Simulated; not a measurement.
# Sn3Br: one candidate of a structure search, part 2 of 2

Aim: relax a trial structure of Sn3Br and see where it ends.

DFT PBE, scalar-relativistic, plane waves, PAW.

## Step 4: Full relaxation

The end of the coarse run is made exact in the group found at a tolerance of 0.06 Å and reduced to its primitive cell.

input.yaml reads:

```yaml
crystal:
  lattice:
    - [5.7620645053, 0.0, 0.0]
    - [0.0, 5.7620645053, 0.0]
    - [0.0, 0.0, 5.7620645053]
  atoms:
    - { symbol: Sn, position: [0.5, 0.0, 0.0] }
    - { symbol: Sn, position: [0.0, 0.5, 0.0] }
    - { symbol: Sn, position: [0.0, 0.0, 0.5] }
    - { symbol: Br, position: [0.0, 0.0, 0.0] }
basis:
  ecutwfc: 420
kpoints:
  mp_grid: { grid: [8, 8, 8] }
hamiltonian:
  xc: pbe
scf:
  occupations: { method: gaussian, width: 0.1 }
output:
  forces: true
  stress: true
  eigenvalues: true
  write_density: true
  write_potential: true
  elf: true
  volumetric_format: npy
relax:
  adjacent_minimum: "off"
  f_tol: 0.01
  max_steps: 80
  cell: { stress_tol: 0.05 }
```

On the command line:

```bash
> dft run input.yaml --threads 1 --pin off --max-ram 2560MiB --backend cpu --events-out ev --progress --plain --runs-dir out
```

What it wrote, cut to the lines that bear on the results:

```text
Warning: RAYON_NUM_THREADS=1 ignored (pool sized by the plan → 1); use --threads N
[...]
Pseudopotentials: kind: paw
Pseudopotential: Sn, paw, valence charge 14, recommended cutoff 420 eV (normal), Sn.paw
Pseudopotential: Br, paw, valence charge 7, recommended cutoff 420 eV (normal), Br.paw
Functional definition: PBE
[...]
Crystal: 4 atoms, lattice volume = 191.309 Å³
Basis set: ecut = 420 eV, 3743 PW (Γ), exchange–correlation on 80×80×80 points (8 copies of the dense FFT grid, shifted against one another)
Bands: 30, of which v1, the nominal top of the filled ones, is band 25 counted from 1 (24 counted from 0)
Symmetry: 48 space group operations
Space group: Pm-3m (ITA 221), of the structure as read, at distance tolerance 5.8e-5 Å
k-points: 35 of 512
[...]
SCF iter   1: F=—  HF=-20852.510843 eV  |F-HF|=—  |Δ(HF+E_count)|=         —  Δρ=1.32e-3  dr2=5.23e-3  ethr=1.77e-3  ⟨swp⟩=6.9  Hψ=4722  notcnv=0
[...]
  atom   4  Br    -0.00000000    -0.00000000    -0.00000000
[...]
--- Stress (GPa, compression-positive) ---
        0.003108       0.000000       0.000000
        0.000000       0.003108       0.000000
        0.000000       0.000000       0.003108
  P = ⅓ Tr σ = 0.0031 GPa (0.031 kbar)
--- Band table (eV; the first three rows and the last of 35) ---
[...]
--- Relaxed structure (3 steps of the walk, 3 accepted, 1 SCFs on fresh bases) ---
  F+E_penalty+E_count = -20852.52044745 eV   max|allowed force component| = 1.144e-29 eV/Å   (the final SCF, on the basis selected at the relaxed cell)
  cell:  # Å, volume = 188.5512 Å³
    - [5.734247138145163, 4.0123540508067405e-35, 0.0]
    - [4.0123540508067405e-35, 5.734247138145163, 0.0]
    - [0.0, 0.0, 5.734247138145163]
  atoms:
    - { symbol: Sn, position: [0.5, 1.1141434593992105e-35, 2.7853586485201928e-36] }
    - { symbol: Sn, position: [4.595841770059457e-35, 0.5, 2.7853586485201928e-36] }
    - { symbol: Sn, position: [5.709985229471587e-35, 5.57071729668826e-36, 0.5] }
    - { symbol: Br, position: [1.8104831215600378e-35, 5.5707172970023856e-36, 8.356075945601108e-36] }
```

It took 25 s on 1 thread of Intel Xeon 6975P-C (Granite Rapids), shared host; peak memory 0.54 GiB.

Relaxation path:

```csv
step,E - E(step 1) (eV/cell),largest force component (eV/Å),pressure (GPa),volume (Å³)
1,0.0000,0.0000,-0.25,191.31
2,-0.0021,0.0000,-0.08,189.47
3,-0.0024,0.0000,0.00,188.55
4,-0.0021,0.0000,0.00,188.55
```

Step 1 is the start. Step 4 repeats the geometry before it on a plane-wave basis chosen anew for that cell, so its energy need not be comparable with the rows above.

|  | before | after | change |
| --- | --- | --- | --- |
| a (Å) | 5.762 | 5.734 | -0.5 % |
| b (Å) | 5.762 | 5.734 | -0.5 % |
| c (Å) | 5.762 | 5.734 | -0.5 % |
| volume (Å³/atom) | 47.83 | 47.14 | -1.4 % |
| shortest distance (Å) | 2.881 | 2.867 | -0.5 % |
| space group (0.01 Å) | Pm-3m | Pm-3m | same |

The run keeps the 48 symmetry operations of the start, so it could not have lowered the symmetry.

Density in a lattice plane of the grid's cell (edges 5.73 and 5.73 Å, at 0.000 of the third edge), which holds Sn and Br.

Ten even steps from ' ' (0.02 e/Å³) to '@' (15.72 e/Å³):
```
                    ::++**++::                  
                    ....::....                  
                                                
                                                
                                                
                                                
                                                
::::..                                      ..::
##++::                                      ::++
@@##--..                                  ..--##
##++::                                      ::++
::::..                                      ..::
                                                
                                                
                                                
                                                
                                                
                    ....::....                  
                    ::++**++::                  
                  ..--##@@##--..                
```
Columns run along the first of these edges and rows up along the second, over one cell in 24 and 20 even steps from the bottom left corner. Atoms in the plane (fractional): Sn at (0.50, 0.00), Sn at (0.00, 0.50), Br at (0.00, 0.00).

ELF in the same plane.

Ten even steps from ' ' (0.00) to '@' (0.85):
```
  ..**@@@@**--::----..      ..----::--**@@@@**..
**%%@@@@%%++::::--==--::..::--==--::::++%%@@@@%%
@@@@@@%%**--::::--==============--::::--**%%@@@@
####**++--....::--==++======++==--::....--++**##
----::::........--==++******++==--........::::--
::::::::::::::..::--==++**++==--::..::::::::::::
--------====--::::::::------::::::::--====------
..::--====++++==--::..........::--==++++====--::
    ..--==++**++==::....  ....::==++**++==--..  
      --==++****==::..      ..::==****++==--    
    ..--==++**++==::....  ....::==++**++==--..  
..::--====++++==--::..........::--==++++====--::
--------====--::::::::------::::::::--====------
::::::::::::::..::--==++**++==--::..::::::::::::
----::::........--==++******++==--........::::--
####**++--....::--==++======++==--::....--++**##
@@@@@@%%**--::::--==============--::::--**%%@@@@
**%%@@@@%%++::::--==--::..::--==--::::++%%@@@@%%
  ..**@@@@**--::----..      ..----::--**@@@@**..
    ==@@@@**--::----          ----::--**@@@@==  
```
Columns run along the first of these edges and rows up along the second, over one cell in 24 and 20 even steps from the bottom left corner. Atoms in the plane (fractional): Sn at (0.50, 0.00), Sn at (0.00, 0.50), Br at (0.00, 0.00).

Both are smooth fields of the valence electrons: close to the nuclei they are not physical.

The highest ELF values outside the cores: 0.87 in the shell around Br, 0.8 Å from Br; 0.58 beside Sn, off the lines to its neighbours, 1.5 Å from Sn.

## Step 5: Changing settings: xc_grid 2, mp_grid.grid [4, 4, 4], dr2_threshold 1.0e-05

Edit input.yaml of step 4 so:

```diff
@@ -12,4 +12,5 @@
   ecutwfc: 420
+  xc_grid: 2
 kpoints:
-  mp_grid: { grid: [8, 8, 8] }
+  mp_grid: { grid: [4, 4, 4] }
 hamiltonian:
@@ -18,10 +19,7 @@
   occupations: { method: gaussian, width: 0.1 }
+  convergence: { dr2_threshold: 1.0e-05 }
 output:
   forces: true
+  eigenvalues: true
   stress: true
-  eigenvalues: true
-  write_density: true
-  write_potential: true
-  elf: true
-  volumetric_format: npy
 relax:
```

On the command line:

```bash
> dft run input.yaml --threads 1 --pin off --max-ram 2560MiB --backend cpu --events-out ev --progress --plain --runs-dir out
```

What it wrote, cut to the lines that bear on the results:

```text
Warning: scf.convergence.dr2_threshold = 1e-5 eV is looser than this run's default, which is 1e-7 eV or tighter. The error in the forces grows as the threshold's square root, so leave the key out unless less accurate forces are enough
Warning: relax.cell: scf.convergence.dr2_threshold = 1e-5 eV is looser than the 4e-10 eV advised for a relaxation that steers and ends on the stress (1e-10 eV for each atom of the cell: 4). What an SCF threshold leaves in a stress goes as its square root, and in the free energy as the [...]
Warning: RAYON_NUM_THREADS=1 ignored (pool sized by the plan → 1); use --threads N
[...]
[... 4 set-up lines as earlier in the session ...]
[...]
Crystal: 4 atoms, lattice volume = 191.309 Å³
Basis set: ecut = 420 eV, 3743 PW (Γ), exchange–correlation on 80×80×80 points (8 copies of the dense FFT grid, shifted against one another)
Bands: 30, of which v1, the nominal top of the filled ones, is band 25 counted from 1 (24 counted from 0)
[...]
  atom   2  Sn    -0.00000000     0.00000000     0.00000000
  atom   3  Sn    -0.00000000     0.00000000    -0.00000000
  atom   4  Br    -0.00000000    -0.00000000     0.00000000
[...]
--- Stress (GPa, compression-positive) ---
        0.001442      -0.000000      -0.000000
       -0.000000       0.001442       0.000000
        0.000000       0.000000       0.001442
  P = ⅓ Tr σ = 0.0014 GPa (0.014 kbar)
--- Band table (eV; the first three rows and the last of 10) ---
[...]
--- Relaxed structure (3 steps of the walk, 3 accepted, 1 SCFs on fresh bases) ---
  F+E_penalty+E_count = -20852.33091657 eV   max|allowed force component| = 9.736e-29 eV/Å   (the final SCF, on the basis selected at the relaxed cell)
  cell:  # Å, volume = 194.5120 Å³
    - [5.7940484840484565, -6.419766481290785e-35, -2.5679065925163143e-34]
    - [1.9259299443872356e-34, 5.7940484840484565, 3.209883240645393e-35]
    - [-2.5679065925163143e-34, 3.209883240645393e-35, 5.7940484840484565]
  atoms:
    - { symbol: Sn, position: [0.49999999999999994, 3.133528479617895e-35, -4.1780379728056183e-36] }
    - { symbol: Sn, position: [-3.829868141703357e-35, 0.49999999999999994, -1.3926793243158282e-36] }
    - { symbol: Sn, position: [-4.94401160118642e-35, -4.874377635586719e-36, 0.49999999999999994] }
    - { symbol: Br, position: [5.918887128168993e-35, -1.0445094931796191e-35, 6.963396621315679e-36] }
```

It took 7 s on 1 thread of Intel Xeon 6975P-C (Granite Rapids), shared host; peak memory 0.45 GiB.

| run | ending | energy change | pressure (GPa) | gap (eV) | force (eV/Å) | cycles | time |
| --- | --- | --- | --- | --- | --- | --- | --- |
| step 4 | converged | 0 | 0.0 | 0.00 | 0.00 | - | 25 s |
| variant | converged | +47.4 meV/atom | 0.0 | 0.00 | 0.00 | - | 7 s |

Changing the k-point mesh and convergence setting moves the energy by +47.4 meV/atom, and the final volume goes from 188.55 to 194.51 Å³. The energy is not variational in the mesh, so the sign tells nothing. Of the settings changed, the mesh is the one that moves energies this far. The variant is not converged in its settings.

## Step 6: What came out

The summary covers parts 1 to 2. Changes of volume or cell count from the first structure of part 1.

```
                              quantity                                                                      value
symmetry at the end (tolerance 0.05 Å)                                                space group Pm-3m (No. 221)
                     conventional cell  a = 5.734 Å, b = 5.734 Å, c = 5.734 Å, α = 90.00°, β = 90.00°, γ = 90.00°
                                volume                                                              47.14 Å³/atom
     energy over the elements, grey Sn                                                              +0.83 eV/atom
                       gap on the mesh                                                               none (metal)
```

What this shows: The space group Pm-3m (No. 221) is kept, and the volume per atom grows by 34.7 % from the first guess. The formation energy is positive, so the separate elements lie lower. No finished test with a distortion of lower symmetry is shown, so the end may be a saddle point. The final runs have no spin polarisation, so no magnetic state was tried and one may lie lower.
